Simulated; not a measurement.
# AuS: one candidate structure, part 4 of 4

Aim: relax AuS from this start, GeS type (Pnma, No. 62), and see where it ends.

DFT PBE, scalar-relativistic, plane waves, PAW.

## Step 6: Variant: mixing.algorithm broyden, mixing.beta 0.1, n_extra_bands 32

input.yaml

```yaml
crystal:
  lattice:
    - [7.1554542243, 0.0, 0.0]
    - [0.0, 5.0951518795, 0.0]
    - [0.0, 0.0, 4.5555046573]
  atoms:
    - { symbol: S, position: [0.8722213244, 0.25, 0.5988756927] }
    - { symbol: S, position: [0.1277786756, 0.75, 0.4011243073] }
    - { symbol: S, position: [0.6277786756, 0.75, 0.0988756927] }
    - { symbol: S, position: [0.3722213244, 0.25, 0.9011243073] }
    - { symbol: Au, position: [0.1359146977, 0.25, 0.2752517102] }
    - { symbol: Au, position: [0.8640853023, 0.75, 0.7247482898] }
    - { symbol: Au, position: [0.3640853023, 0.75, 0.7752517102] }
    - { symbol: Au, position: [0.6359146977, 0.25, 0.2247482898] }
basis:
  ecutwfc: 420
kpoints:
  mp_grid: { grid: [6, 8, 8] }
hamiltonian:
  xc: pbe
scf:
  occupations: { method: gaussian, width: 0.1 }
  mixing: { algorithm: broyden, beta: 0.1 }
  n_extra_bands: 32
output:
  forces: true
  eigenvalues: true
  stress: true
```

Started as:

```
> dft run input.yaml --threads 1 --pin off --max-ram 2560MiB --backend cpu --events-out ev --progress --plain --runs-dir out
```

What it wrote, cut to the lines that bear on the results:

```text
Warning: RAYON_NUM_THREADS=1 ignored (pool sized by the plan → 1); use --threads N
scf.n_extra_bands = 32 over 50 filled bands (N_el = 100.0): the run solves 82 bands
[...]
Pseudopotentials: kind: paw
Pseudopotential: S, paw, valence charge 6, recommended cutoff 420 eV (normal), S.paw
Pseudopotential: Au, paw, valence charge 19, recommended cutoff 420 eV (normal), Au.paw
Functional definition: PBE
[...]
Crystal: 8 atoms, lattice volume = 166.085 Å³
[...]
  atom   5  Au    -0.00171901     0.00000000    -0.00374389
  atom   6  Au     0.00171901    -0.00000000     0.00374389
  atom   7  Au     0.00171901     0.00000000    -0.00374389
  atom   8  Au    -0.00171901    -0.00000000     0.00374389
[...]
--- Stress (GPa, compression-positive) ---
        0.035334       0.000000       0.000000
        0.000000      -0.003450       0.000000
        0.000000       0.000000      -0.014580
  P = ⅓ Tr σ = 0.0058 GPa (0.058 kbar)
--- Band table (eV; the first three rows and the last of 100) ---
[...]
```

Wall time 82 s (1 thread of Arm Neoverse V2, shared host); peak memory 1 GiB.

```tsv
run	ending	energy change	pressure (GPa)	gap (eV)	force (eV/Å)	cycles	time
step 5	converged	0	0.0	0.00	0.00	-	5.3 min
variant	converged	0.0 meV/atom	0.0	0.00	0.00	11	82 s
```

Same state: the changed mixing and band count leaves the energy within 0.5 meV/atom.

## Step 7: Results

This closing draws on all 4 parts. Changes of volume or cell count from the first structure of part 1.

Formation energies count from the elements, computed with the same settings in runs not shown here.

```
                          quantity                                                                      value
                              cell  a = 7.155 Å, b = 5.095 Å, c = 4.556 Å, α = 90.00°, β = 90.00°, γ = 90.00°
                       space group                                                              Pnma (No. 62)
                            volume                                                              20.76 Å³/atom
                   gap on the mesh                                                               none (metal)
formation energy from the elements                                                             +0.021 eV/atom
```

The space group stayed Pnma, and from the first guess the volume went from 23.31 to 20.76 Å³/atom. The formation energy of +0.02 eV/atom is positive, so the elements lie lower than this structure; another structure of the compound can lie lower. The runs treat Au without spin-orbit coupling.
